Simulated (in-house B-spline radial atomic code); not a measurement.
# Cm⁺ in a hard spherical wall, part 2 of 2

What does confinement do to Cm⁺? The free system is solved first, then the same system inside hard walls. More than one configuration is followed.

Calculated with an in-house B-spline radial atomic code; scalar-relativistic (X2C) Hartree-Fock, spin-polarised. What does confinement do to Cm⁺? The free system is solved first, then the same system inside hard walls. More than one configuration is followed.

### 7 Wall at 2.91 bohr, configuration [Rn] 5f8 7s1

The run's settings:

```ini
Z = 96
electrons = 95.0
configuration = [Rn] 5f8 7s1
hamiltonian = x2c
method = hf
spin_polarised = True
nucleus = fermi
rms_radius = 5.815319278795736
mass_number = 247
atomic_mass = 247.070352678
speed_of_light = 137.035999084
wall_radius = 2.91
```

Main fields:

```text
status: converged
iterations: 10
energy [hartree]: {"total": -31224.4533506, "kinetic": 39187.5701085, "nuclear": -81568.7728999, "coulomb": 11675.5658383, "exact_exchange": -518.816397427}
orbitals [hartree, bohr; first row names the columns]:
  - ["name", "occ", "eps", "<r>"]
  - ["1s up", 1.0, -4741.7031, 0.01183]
  - ["1s down", 1.0, -4741.6931, 0.01183]
  - ["2s up", 1.0, -907.39417, 0.052599]
  - ["2s down", 1.0, -907.38632, 0.052599]
  - ["2p up", 3.0, -749.41892, 0.049735]
  - ["2p down", 3.0, -749.41685, 0.049734]
  - ["3s up", 1.0, -235.16468, 0.13777]
  - ["3s down", 1.0, -235.10858, 0.13776]
  - ["3p up", 3.0, -191.07493, 0.14243]
  - ["3p down", 3.0, -191.01675, 0.14241]
  - ["3d up", 5.0, -152.02804, 0.13117]
  - ["3d down", 5.0, -151.9665, 0.13114]
  - ["4s up", 1.0, -62.778822, 0.29846]
  - ["4s down", 1.0, -62.737412, 0.29855]
  - ["4p up", 3.0, -48.116088, 0.32113]
  - ["4p down", 3.0, -48.086311, 0.32111]
  - ["4d up", 5.0, -33.147862, 0.33418]
  - ["4d down", 5.0, -33.115479, 0.33406]
  - ["5s up", 1.0, -14.476212, 0.6202]
  - ["5s down", 1.0, -14.280366, 0.61769]
  - ["5p up", 3.0, -9.7758617, 0.6971]
  - ["5p down", 3.0, -9.52095, 0.69174]
  - ["4f up", 7.0, -18.024001, 0.32701]
  - ["4f down", 7.0, -17.945425, 0.3274]
  - ["5d up", 5.0, -4.6809573, 0.82183]
  - ["5d down", 5.0, -4.2838546, 0.81293]
  - ["6s up", 1.0, -2.1782024, 1.3515]
  - ["6s down", 1.0, -1.9179591, 1.3815]
  - ["6p up", 3.0, -0.87164174, 1.5565]
  - ["6p down", 3.0, -0.68123343, 1.5716]
  - ["5f up", 7.0, -0.074092873, 1.1714]
  - ["5f down", 1.0, 0.14058712, 1.1909]
  - ["7s up", 1.0, 1.3312067, 1.8421]
sum_r [bohr^k]: {"-1": 899.2987, "1": 50.24252, "2": 52.76357}
energy_minus_base [hartree]: 3.02357696
```

Wall time 0.22 s (1 thread, shared host).

### 8 Wall at 1.29 bohr, configuration [Rn] 5f8 7s1

Changes to the settings of step 7:

```diff
@@ -11,2 +11,2 @@
 speed_of_light = 137.035999084
-wall_radius = 2.91
+wall_radius = 1.29
```

Main fields:

```text
status: converged
iterations: 9
energy [hartree]: {"total": -31070.2125278, "kinetic": 39743.1838035, "nuclear": -82760.0142942, "coulomb": 12483.6326518, "exact_exchange": -537.014688799}
orbitals [hartree, bohr; first row names the columns]:
  - ["name", "occ", "eps", "<r>"]
  - ["1s up", 1.0, -4729.7465, 0.01183]
  - ["1s down", 1.0, -4729.6669, 0.01183]
  - ["2s up", 1.0, -896.0695, 0.05261]
  - ["2s down", 1.0, -896.00348, 0.052612]
  - ["2p up", 3.0, -738.03404, 0.049751]
  - ["2p down", 3.0, -738.00774, 0.04975]
  - ["3s up", 1.0, -224.57153, 0.1379]
  - ["3s down", 1.0, -224.38467, 0.13789]
  - ["3p up", 3.0, -180.48452, 0.14264]
  - ["3p down", 3.0, -180.31616, 0.1426]
  - ["3d up", 5.0, -141.33723, 0.13147]
  - ["3d down", 5.0, -141.1649, 0.13139]
  - ["4s up", 1.0, -53.267947, 0.30005]
  - ["4s down", 1.0, -53.107213, 0.30042]
  - ["4p up", 3.0, -38.701361, 0.32421]
  - ["4p down", 3.0, -38.59531, 0.32425]
  - ["4d up", 5.0, -23.779525, 0.34013]
  - ["4d down", 5.0, -23.671576, 0.33991]
  - ["5s up", 1.0, -7.3882884, 0.63349]
  - ["5s down", 1.0, -6.9443091, 0.63094]
  - ["5p up", 3.0, -2.9165198, 0.69171]
  - ["5p down", 3.0, -2.4045857, 0.68894]
  - ["4f up", 7.0, -8.6436683, 0.33789]
  - ["4f down", 7.0, -8.4282579, 0.33911]
  - ["5d up", 5.0, 2.3390789, 0.74292]
  - ["5d down", 5.0, 3.0044788, 0.74187]
  - ["6s up", 1.0, 9.2834927, 0.80564]
  - ["6s down", 1.0, 9.6284889, 0.81156]
  - ["6p up", 3.0, 13.492131, 0.79315]
  - ["6p down", 3.0, 13.726317, 0.79577]
  - ["5f up", 7.0, 8.0694463, 0.77218]
  - ["5f down", 1.0, 8.4303942, 0.77135]
  - ["7s up", 1.0, 33.004499, 0.76872]
sum_r [bohr^k]: {"-1": 911.8059, "1": 39.71787, "2": 26.35118}
energy_minus_base [hartree]: 157.2644
```

It took 0.19 s on 1 thread, shared host.

### 9 Wall at 6.61 bohr, configuration [Rn] 5f7 7s1 7f1

The run's settings:

```ini
Z = 96
electrons = 95.0
configuration = [Rn] 5f7 7s1 7f1
hamiltonian = x2c
method = hf
spin_polarised = True
nucleus = fermi
rms_radius = 5.815319278795736
mass_number = 247
atomic_mass = 247.070352678
speed_of_light = 137.035999084
wall_radius = 6.61
```

Main fields:

```text
status: converged
iterations: 12
energy [hartree]: {"total": -31226.4029893, "kinetic": 39174.1069145, "nuclear": -81474.7815712, "coulomb": 11592.0633604, "exact_exchange": -517.791693002}
orbitals [hartree, bohr; first row names the columns]:
  - ["name", "occ", "eps", "<r>"]
  - ["1s up", 1.0, -4742.6592, 0.01183]
  - ["1s down", 1.0, -4742.6577, 0.01183]
  - ["2s up", 1.0, -908.33977, 0.052599]
  - ["2s down", 1.0, -908.33799, 0.052599]
  - ["2p up", 3.0, -750.36866, 0.049735]
  - ["2p down", 3.0, -750.36806, 0.049734]
  - ["3s up", 1.0, -236.11264, 0.13777]
  - ["3s down", 1.0, -236.0518, 0.13776]
  - ["3p up", 3.0, -192.02774, 0.14243]
  - ["3p down", 3.0, -191.95797, 0.14241]
  - ["3d up", 5.0, -152.98312, 0.13117]
  - ["3d down", 5.0, -152.90735, 0.13113]
  - ["4s up", 1.0, -63.709424, 0.29847]
  - ["4s down", 1.0, -63.671982, 0.29852]
  - ["4p up", 3.0, -49.050305, 0.32108]
  - ["4p down", 3.0, -49.018676, 0.32107]
  - ["4d up", 5.0, -34.083998, 0.3341]
  - ["4d down", 5.0, -34.047022, 0.33396]
  - ["5s up", 1.0, -15.384038, 0.62013]
  - ["5s down", 1.0, -15.16611, 0.61659]
  - ["5p up", 3.0, -10.686369, 0.69512]
  - ["5p down", 3.0, -10.384832, 0.68949]
  - ["4f up", 7.0, -18.965914, 0.32685]
  - ["4f down", 7.0, -18.87024, 0.3273]
  - ["5d up", 5.0, -5.5698113, 0.81383]
  - ["5d down", 5.0, -5.1027403, 0.80494]
  - ["6s up", 1.0, -2.844905, 1.3563]
  - ["6s down", 1.0, -2.5886179, 1.3868]
  - ["6p up", 3.0, -1.552162, 1.6521]
  - ["6p down", 3.0, -1.3646308, 1.6944]
  - ["5f up", 7.0, -0.87567759, 1.1777]
  - ["7s up", 1.0, -0.45010367, 3.3345]
  - ["7f up", 1.0, 0.63420661, 3.8437]
sum_r [bohr^k]: {"-1": 898.3136, "1": 55.00072, "2": 79.87246}
energy_minus_base [hartree]: 1.07393822
```

It took 0.29 s on 1 thread, shared host.

### 10 Wall at 2.91 bohr, configuration [Rn] 5f7 7s1 7f1

Changes to the settings of step 9:

```diff
@@ -11,2 +11,2 @@
 speed_of_light = 137.035999084
-wall_radius = 6.61
+wall_radius = 2.91
```

Main fields:

```text
status: converged
iterations: 10
energy [hartree]: {"total": -31218.852244, "kinetic": 39194.8277951, "nuclear": -81564.0368072, "coulomb": 11669.1272492, "exact_exchange": -518.77048105}
orbitals [hartree, bohr; first row names the columns]:
  - ["name", "occ", "eps", "<r>"]
  - ["1s up", 1.0, -4741.7526, 0.01183]
  - ["1s down", 1.0, -4741.7428, 0.01183]
  - ["2s up", 1.0, -907.44517, 0.052599]
  - ["2s down", 1.0, -907.43663, 0.052599]
  - ["2p up", 3.0, -749.46993, 0.049735]
  - ["2p down", 3.0, -749.46708, 0.049734]
  - ["3s up", 1.0, -235.22885, 0.13777]
  - ["3s down", 1.0, -235.15506, 0.13776]
  - ["3p up", 3.0, -191.14109, 0.14243]
  - ["3p down", 3.0, -191.06223, 0.14241]
  - ["3d up", 5.0, -152.09454, 0.13117]
  - ["3d down", 5.0, -152.01015, 0.13113]
  - ["4s up", 1.0, -62.851231, 0.29848]
  - ["4s down", 1.0, -62.799819, 0.29857]
  - ["4p up", 3.0, -48.189765, 0.32117]
  - ["4p down", 3.0, -48.150838, 0.32114]
  - ["4d up", 5.0, -33.223478, 0.33426]
  - ["4d down", 5.0, -33.179971, 0.3341]
  - ["5s up", 1.0, -14.592656, 0.62048]
  - ["5s down", 1.0, -14.344581, 0.61747]
  - ["5p up", 3.0, -9.8986653, 0.6971]
  - ["5p down", 3.0, -9.5781496, 0.69124]
  - ["4f up", 7.0, -18.106382, 0.32708]
  - ["4f down", 7.0, -18.001258, 0.32754]
  - ["5d up", 5.0, -4.8058317, 0.82037]
  - ["5d down", 5.0, -4.3202528, 0.81112]
  - ["6s up", 1.0, -2.2647013, 1.3438]
  - ["6s down", 1.0, -1.9566673, 1.3764]
  - ["6p up", 3.0, -0.94127012, 1.546]
  - ["6p down", 3.0, -0.70893402, 1.5666]
  - ["5f up", 7.0, -0.17835689, 1.1563]
  - ["7s up", 1.0, 1.2868162, 1.8454]
  - ["7f up", 1.0, 5.7855078, 1.67]
sum_r [bohr^k]: {"-1": 899.2494, "1": 50.54511, "2": 53.92694}
energy_minus_base [hartree]: 8.62468352
```

Wall time 0.23 s (1 thread, shared host).

### 11 Wall at 1.29 bohr, configuration [Rn] 5f7 7s1 7f1

Changes to the settings of step 10:

```diff
@@ -11,2 +11,2 @@
 speed_of_light = 137.035999084
-wall_radius = 2.91
+wall_radius = 1.29
```

Main fields:

```text
status: converged
iterations: 9
energy [hartree]: {"total": -31032.9308123, "kinetic": 39791.6044618, "nuclear": -82784.4884385, "coulomb": 12496.5168706, "exact_exchange": -536.563706242}
orbitals [hartree, bohr; first row names the columns]:
  - ["name", "occ", "eps", "<r>"]
  - ["1s up", 1.0, -4729.4857, 0.01183]
  - ["1s down", 1.0, -4729.4065, 0.01183]
  - ["2s up", 1.0, -895.79653, 0.05261]
  - ["2s down", 1.0, -895.72647, 0.052611]
  - ["2p up", 3.0, -737.76196, 0.049751]
  - ["2p down", 3.0, -737.73157, 0.049749]
  - ["3s up", 1.0, -224.35222, 0.13791]
  - ["3s down", 1.0, -224.09873, 0.1379]
  - ["3p up", 3.0, -180.27378, 0.14267]
  - ["3p down", 3.0, -180.03012, 0.14261]
  - ["3d up", 5.0, -141.12541, 0.1315]
  - ["3d down", 5.0, -140.86845, 0.1314]
  - ["4s up", 1.0, -53.11498, 0.30022]
  - ["4s down", 1.0, -52.922498, 0.30058]
  - ["4p up", 3.0, -38.561428, 0.32449]
  - ["4p down", 3.0, -38.422225, 0.32448]
  - ["4d up", 5.0, -23.648402, 0.34059]
  - ["4d down", 5.0, -23.502898, 0.34029]
  - ["5s up", 1.0, -7.3713814, 0.6345]
  - ["5s down", 1.0, -6.8467842, 0.63143]
  - ["5p up", 3.0, -2.9131846, 0.69268]
  - ["5p down", 3.0, -2.3061701, 0.68947]
  - ["4f up", 7.0, -8.5209314, 0.33857]
  - ["4f down", 7.0, -8.2373069, 0.34]
  - ["5d up", 5.0, 2.333357, 0.74371]
  - ["5d down", 5.0, 3.1207111, 0.7425]
  - ["6s up", 1.0, 9.2839799, 0.80509]
  - ["6s down", 1.0, 9.6884704, 0.81184]
  - ["6p up", 3.0, 13.501267, 0.79268]
  - ["6p down", 3.0, 13.784836, 0.79594]
  - ["5f up", 7.0, 8.0582271, 0.77249]
  - ["7s up", 1.0, 32.988501, 0.76892]
  - ["7f up", 1.0, 45.681744, 0.71125]
sum_r [bohr^k]: {"-1": 912.0598, "1": 39.68948, "2": 26.3536}
energy_minus_base [hartree]: 194.546115
```

Wall time 0.19 s (1 thread, shared host).

### 12 Results against the radius

This closing draws on all 2 parts.

| configuration | radius (bohr) | energy above the free system (eV) | highest level (eV) |
| --- | --- | --- | --- |
| [Rn] 5f7 7s2 | 6.61 | 0.914 | -11.107 (7s down) |
| [Rn] 5f7 7s2 | 2.91 | 113.96 | 36.945 (7s down) |
| [Rn] 5f7 7s2 | 1.29 | 4952.01 | 901.74 (7s down) |
| [Rn] 5f8 7s1 | 6.61 | 3.328 | -10.488 (7s up) |
| [Rn] 5f8 7s1 | 2.91 | 82.276 | 36.224 (7s up) |
| [Rn] 5f8 7s1 | 1.29 | 4279.38 | 898.10 (7s up) |
| [Rn] 5f7 7s1 7f1 | 6.61 | 29.223 | 17.258 (7f up) |
| [Rn] 5f7 7s1 7f1 | 2.91 | 234.69 | 157.43 (7f up) |
| [Rn] 5f7 7s1 7f1 | 1.29 | 5293.87 | 1243.06 (7f up) |

What this shows: For [Rn] 5f7 7s2 the energy above the free reference is 0.914 eV at 6.61 bohr and 4952.01 eV at 1.29 bohr. Its highest level passes zero between 6.61 and 2.91 bohr; in smaller spheres the level is positive, pushed up by confinement, and the wall keeps the electron in. The order of [Rn] 5f7 7s2 and [Rn] 5f8 7s1 turns between 6.61 and 2.91 bohr, so at equal radius strong confinement favours [Rn] 5f8 7s1. At 1.29 bohr the lowest of all 3 is [Rn] 5f8 7s1. A hard wall is a crude model of an atom's surroundings.
